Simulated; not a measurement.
The system is WAu.

```xyz
2
Lattice="0.0000 2.7480 2.7480 2.7480 0.0000 2.7480 2.7480 2.7480 0.0000" Properties=species:S:1:pos:R:3 pbc="T T T"
W     0.0000    0.0000    0.0000
Au    4.1220    4.1220    4.1220
```

The cell was built by a generator and needn't be a form met in nature.

Base run:

* Program: an electronic-structure code
* Functional: LDA
* Potentials or basis: built-in PAW
* Cutoff: 420 eV (not typed: the program's choice for these potentials)
* k mesh: 6 × 6 × 6
* Occupations: fermi-dirac, width 0.05 eV
* Spin: spin-orbit coupling, no magnetisation

Its results: band gap on the k mesh none (metal or under the smearing width); pressure 21.7 GPa.

The run is repeated on the same cell with these changes: functional from LDA to PBE. What comes out?

Band gap on the k mesh none (metal or under the smearing width); pressure 32.1 GPa.

PBE binds less tightly than LDA, so the same cell stands under more pressure.

Caveats: so large a pressure means that the cell lies far from this level's equilibrium, or that cutoff or potentials fall short (some runs); the PAW data sets come from PBE, with cores solved anew for the run's functional, which leaves a small shift of forces and pressure (some runs); the pressure on the cell as given is tens of GPa (some runs).

Wall times with 2 atoms in the input: LDA band structure with spin-orbit coupling, 14 s; PBE band structure with spin-orbit coupling, 15 s. They ran on 2 threads of Arm Neoverse V2. Each time covers all that its run computed. The hosts were shared with other jobs. The program was a development build.
